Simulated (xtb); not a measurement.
# C3H6ClFSi (SMILES C=CC[SiH](F)Cl), step by step, part 2 of 2

xtb 6.7.1. Earlier steps stand in the parts before.

## Step 4: An optimisation with harmonic vibrations at GFN2-xTB (run 4)

geom.xyz reads:

```xyz
12
C3H6ClFSi
C     -1.19990    -1.71450     0.57250
C     -0.58900    -0.90680    -0.31680
C      0.66780    -0.17890    -0.01640
Si     0.72250     1.69830    -0.12600
F      2.09800     2.25590     0.24450
Cl     0.19660     2.26960    -2.04240
H     -2.13570    -2.17800     0.27460
H     -0.86210    -1.79690     1.57260
H     -0.97210    -0.79830    -1.28800
H      1.47250    -0.55020    -0.66630
H      1.03150    -0.44350     1.02730
H     -0.35310     2.28810     0.79830
```

Command:

```sh
xtb --ohess tight -P 1 -- geom.xyz | tee out.txt
```

The program printed, cut to the lines that bear on the results:

```text
* xtb version 6.7.1
[...]
          :  # basis functions                  42          :
[...]
          :  # electrons                        36          :
[...]
          :  Hamiltonian                  GFN2-xTB          :
[...]
          :  net charge                          0          :
          :  unpaired electrons                  0          :
[...]
   *** convergence criteria satisfied after 14 iterations ***
[...]
   *** GEOMETRY OPTIMIZATION CONVERGED AFTER 12 ITERATIONS ***
[...]
   *** convergence criteria satisfied after 3 iterations ***
[...]
         ::                     SUMMARY                     ::
         :::::::::::::::::::::::::::::::::::::::::::::::::::::
         :: total energy             -20.565306184437 Eh    ::
         :: gradient norm              0.000383381206 Eh/a0 ::
         :: HOMO-LUMO gap              5.070001589748 eV    ::
         ::.................................................::
         :: SCC energy               -20.763812795163 Eh    ::
         :: -> isotropic ES            0.034217476378 Eh    ::
         :: -> anisotropic ES          0.001405712610 Eh    ::
         :: -> anisotropic XC          0.006362444874 Eh    ::
         :: -> dispersion             -0.008241830453 Eh    ::
         :: repulsion energy           0.198506610726 Eh    ::
         :: add. restraining           0.000000000000 Eh    ::
         :: total charge               0.000000000000 e     ::
         :::::::::::::::::::::::::::::::::::::::::::::::::::::
[...]
        18        2.0000           -0.3986312             -10.8473 (HOMO)
        19                         -0.2123121              -5.7773 (LUMO)
[...]
molecular dipole:
                 x           y           z       tot (Debye)
 q only:       -0.352      -0.319       0.421
   full:       -0.348      -0.457       0.370       1.737
molecular quadrupole (traceless):
[...]
          | TOTAL ENERGY              -20.565306184588 Eh   |
          | TOTAL ENTHALPY            -20.474530557498 Eh   |
          | TOTAL FREE ENERGY         -20.517415149850 Eh   |
          | GRADIENT NORM               0.000382921259 Eh/α |
[...]
```

Standard error:

```text
normal termination of xtb
```

It also wrote vibspectrum:

```text
$vibrational spectrum
#  mode     symmetry     wave number   IR intensity    selection rules
#                         cm**(-1)      (km*mol⁻¹)        IR
     1                      -0.00         0.00000          -
     2                      -0.00         0.00000          -
     3                      -0.00         0.00000          -
     4                       0.00         0.00000          -
     5                       0.00         0.00000          -
     6                       0.00         0.00000          -
     7        a             34.62         0.99839         YES
     8        a             68.41         0.90511         YES
     9        a            116.49         0.47782         YES
    10        a            174.48        16.57768         YES
    11        a            218.38        22.95853         YES
    12        a            270.10         3.86458         YES
    13        a            405.58         3.74796         YES
    14        a            505.27        53.91490         YES
    15        a            597.71         0.92932         YES
    16        a            625.12       210.87291         YES
    17        a            660.15        93.83249         YES
    18        a            765.37       113.61487         YES
    19        a            796.71       123.95729         YES
    20        a            808.33       194.02515         YES
    21        a            890.31        12.29031         YES
    22        a            954.12        24.14696         YES
    23        a           1021.14        10.26258         YES
    24        a           1052.52        21.43306         YES
    25        a           1172.96        36.91275         YES
    26        a           1218.65        25.13360         YES
    27        a           1298.18         5.57775         YES
    28        a           1411.58         8.39640         YES
    29        a           1449.07         5.91202         YES
    30        a           1714.25        27.37506         YES
    31        a           2368.77       185.72965         YES
    32        a           2945.77        26.68731         YES
    33        a           2987.85        18.34741         YES
    34        a           3060.60        34.27132         YES
    35        a           3099.41        24.68966         YES
    36        a           3129.35        42.40336         YES
$end
```

It also wrote xtbopt.xyz:

```text
12
 energy: -20.565306184437 gnorm: 0.000383381206 xtb: 6.7.1 (unknown-commit)
C           -1.24725452771764       -1.59624721816308        0.56325051809346
C           -0.51885832601776       -0.94830810525837       -0.32658015460878
C            0.75516932123588       -0.23348545495869       -0.01590163672043
Si           0.57696640971317        1.65773878162729       -0.11443565722306
F            2.02825043016974        2.27481661535254        0.23320372258203
Cl           0.12396616359257        2.25988875577341       -1.96889456190978
H           -2.16484478344734       -2.09237042008188        0.29847721300257
H           -0.94957568874303       -1.66356052838497        1.59701881956826
H           -0.84058711376139       -0.89389312635509       -1.35807361805388
H            1.52471709086905       -0.55166310059017       -0.72538184601133
H            1.09809586112187       -0.51336881354229        0.98128016479694
H           -0.30904500770929        2.24525227057720        0.86993686404531
```

It took 0.82 s on 1 thread of Arm Neoverse N1, shared host.

## Step 5: What came out

This closing draws on all 2 parts.

| quantity | value |
| --- | --- |
| run 1, GFN2-xTB: total energy at the end | -20.56333 Eh |
| run 1, GFN2-xTB: dipole moment | 2.13 D |
| run 1, GFN2-xTB: HOMO energy | -11.03 eV |
| run 1, GFN2-xTB: LUMO energy | -5.75 eV |
| run 1, GFN2-xTB: HOMO–LUMO gap | 5.29 eV |
| run 1, GFN2-xTB: dispersion energy | -22.68 kJ/mol |
| run 1, GFN2-xTB: mean polarisability (D4 model) | 81.4 bohr³ |
| run 3, GFN2-xTB: total energy at the end | -20.56362 Eh |
| run 3, GFN2-xTB: dipole moment | 2.14 D |
| run 3, GFN2-xTB: HOMO energy | -11.16 eV |
| run 3, GFN2-xTB: LUMO energy | -5.73 eV |
| run 3, GFN2-xTB: HOMO–LUMO gap | 5.42 eV |
| run 3, GFN2-xTB: dispersion energy | -22.59 kJ/mol |
| run 3, GFN2-xTB: mean polarisability (D4 model) | 81.5 bohr³ |
| run 3, GFN2-xTB: lowest harmonic wavenumber | 50 cm⁻¹ |
| run 3, GFN2-xTB: highest harmonic wavenumber | 3128 cm⁻¹ |
| run 3, GFN2-xTB: zero-point energy | 213.8 kJ/mol |
| run 4, GFN2-xTB: total energy at the end | -20.56531 Eh |
| run 4, GFN2-xTB: dipole moment | 1.74 D |
| run 4, GFN2-xTB: HOMO energy | -10.85 eV |
| run 4, GFN2-xTB: LUMO energy | -5.78 eV |
| run 4, GFN2-xTB: HOMO–LUMO gap | 5.07 eV |
| run 4, GFN2-xTB: dispersion energy | -21.64 kJ/mol |
| run 4, GFN2-xTB: mean polarisability (D4 model) | 81.2 bohr³ |
| run 4, GFN2-xTB: lowest harmonic wavenumber | 35 cm⁻¹ |
| run 4, GFN2-xTB: highest harmonic wavenumber | 3129 cm⁻¹ |

In words: All 30 modes (run 3, GFN2-xTB) are real, so the shape is a minimum at this level. All 30 modes (run 4, GFN2-xTB) are real, so the shape is a minimum at this level.
